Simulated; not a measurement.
# AlGa2: from a guess to a relaxed structure, part 3 of 3

Where does this trial cell of AlGa2 go when cell and atoms are let free?

DFT PBE, scalar-relativistic, plane waves, PAW. The steps go on from the part before.

## (4) Relaxation on the finer mesh

The end of the coarse run is made exact in the group found at a tolerance of 0.06 Å and reduced to its primitive cell.

Input file input.yaml:

```yaml
crystal:
  lattice:
    - [0.0, 3.1146597375, 3.1146597375]
    - [3.1146597375, 0.0, 3.1146597375]
    - [3.1146597375, 3.1146597375, 0.0]
  atoms:
    - { symbol: Al, position: [0.0, 0.0, 0.0] }
    - { symbol: Ga, position: [0.25, 0.25, 0.25] }
    - { symbol: Ga, position: [0.75, 0.75, 0.75] }
basis:
  ecutwfc: 420
kpoints:
  mp_grid: { grid: [14, 14, 14] }
hamiltonian:
  xc: pbe
scf:
  occupations: { method: gaussian, width: 0.1 }
output:
  forces: true
  stress: true
  eigenvalues: true
relax:
  adjacent_minimum: "off"
  f_tol: 0.01
  max_steps: 80
  cell: { stress_tol: 0.05 }
```

Run with:

```console
$ dft run input.yaml --threads 1 --pin off --max-ram 2560MiB --backend cpu --events-out ev --progress --plain --runs-dir out
```

Output, cut to the lines that bear on the results:

```text
Warning: RAYON_NUM_THREADS=1 ignored (pool sized by the plan → 1); use --threads N
[...]
Pseudopotentials: kind: paw
Pseudopotential: Al, paw, valence charge 3, recommended cutoff 420 eV (normal), Al.paw
Pseudopotential: Ga, paw, valence charge 13, recommended cutoff 420 eV (normal), Ga.paw
Functional definition: PBE
[...]
Crystal: 3 atoms, lattice volume = 60.431 Å³
[...]
  cell:  # Å, volume = 60.6578 Å³
    - [-4.4584505287836414e-35, 3.118546668475739, 3.118546668475739]
    - [3.118546668475739, 2.547686016447795e-35, 3.118546668475739]
    - [3.118546668475739, 3.118546668475739, 6.687675793175462e-35]
  atoms:
    - { symbol: Al, position: [-3.091718047399127e-35, 1.760561665880059e-35, 2.1899669502410484e-35] }
    - { symbol: Ga, position: [0.25, 0.25, 0.25] }
    - { symbol: Ga, position: [0.75, 0.75, 0.75] }
```

It took 19 s on 1 thread of AMD EPYC 7R43 (Zen 3), shared host; peak memory 0.46 GiB.

Step by step:

```
step  E - E(step 1) (eV/cell)  largest force component (eV/Å)  pressure (GPa)  volume (Å³)
   1                   0.0000                          0.0000            0.20        60.43
   2                  -0.0001                          0.0000            0.01        60.66
   3                  -0.0001                          0.0000            0.01        60.66
```

Step 1 is the start. Step 3 repeats the geometry before it on a plane-wave basis chosen anew for that cell, so its energy need not be comparable with the rows above.

Lengths and angles in the start's conventional setting:

|  | before | after | change |
| --- | --- | --- | --- |
| a (Å) | 6.229 | 6.237 | +0.1 % |
| b (Å) | 6.229 | 6.237 | +0.1 % |
| c (Å) | 6.229 | 6.237 | +0.1 % |
| volume (Å³/atom) | 20.14 | 20.22 | +0.4 % |
| shortest distance (Å) | 2.697 | 2.701 | +0.1 % |
| space group (0.01 Å) | Fm-3m | Fm-3m | same |

Forces and stress were held to the start's 48 operations: a distortion of lower symmetry was not tested.

## (5) Changed: mp_grid.grid [11, 11, 11]

Input file input.yaml:

```yaml
crystal:
  lattice:
    - [0.0, 3.1185466685, 3.1185466685]
    - [3.1185466685, 0.0, 3.1185466685]
    - [3.1185466685, 3.1185466685, 0.0]
  atoms:
    - { symbol: Al, position: [0.0, 0.0, 0.0] }
    - { symbol: Ga, position: [0.25, 0.25, 0.25] }
    - { symbol: Ga, position: [0.75, 0.75, 0.75] }
basis:
  ecutwfc: 420
kpoints:
  mp_grid: { grid: [11, 11, 11] }
hamiltonian:
  xc: pbe
scf:
  occupations: { method: gaussian, width: 0.1 }
output:
  forces: true
  eigenvalues: true
  stress: true
```

Run with:

```console
$ dft run input.yaml --threads 1 --pin off --max-ram 2560MiB --backend cpu --events-out ev --progress --plain --runs-dir out
```

Output, cut to the lines that bear on the results:

```text
Warning: RAYON_NUM_THREADS=1 ignored (pool sized by the plan → 1); use --threads N
[...]
[... 4 set-up lines as earlier in the session ...]
[...]
Crystal: 3 atoms, lattice volume = 60.658 Å³
[...]
  atom   3  Ga     0.00000000     0.00000000     0.00000000
[...]
--- Stress (GPa, compression-positive) ---
        0.084424      -0.000000      -0.000000
        0.000000       0.084424      -0.000000
       -0.000000      -0.000000       0.084424
  P = ⅓ Tr σ = 0.0844 GPa (0.844 kbar)
--- Band table (eV; the first three rows and the last of 56) ---
  k-point 0: bands = ["-7.2088", "-7.2088", "-7.1720", "-7.1720", "-7.1720", "-7.0318", "-7.0318", "-7.0318", "-6.9496", "-6.9496", "-2.7869", "6.9049", "7.9118", "7.9118", "7.9118", "9.1883", "9.1883", "9.1883", "11.1381"]
[...]
```

Wall time 4 s (1 thread of AMD EPYC 7R43 (Zen 3), shared host); peak memory 0.4 GiB.

| run | ending | energy change | pressure (GPa) | gap (eV) | force (eV/Å) | cycles | time |
| --- | --- | --- | --- | --- | --- | --- | --- |
| step 4 | converged | 0 | 0.0 | 0.00 | 0.00 | - | 19 s |
| variant | converged | +2.6 meV/atom | 0.1 | 0.00 | 0.00 | 6 | 4 s |

Changing the k-point mesh moves the energy by +2.6 meV/atom. The energy is not variational in the mesh, so the sign tells nothing.

## (6) What came out

The summary covers parts 1 to 3. Changes of volume or cell count from the first structure of part 1.

```
                              quantity                                                                      value
symmetry at the end (tolerance 0.05 Å)                                                space group Fm-3m (No. 225)
                     conventional cell  a = 6.237 Å, b = 6.237 Å, c = 6.237 Å, α = 90.00°, β = 90.00°, γ = 90.00°
                                volume                                                              20.22 Å³/atom
              energy over the elements                                                              +0.05 eV/atom
                       gap on the mesh                                                               none (metal)
```

**Reading.** The space group Fm-3m (No. 225) is kept, and the volume per atom grows by 36.9 % from the first guess. The formation energy is positive, so the separate elements lie lower. No finished test with a distortion of lower symmetry is shown, so the end may be a saddle point.
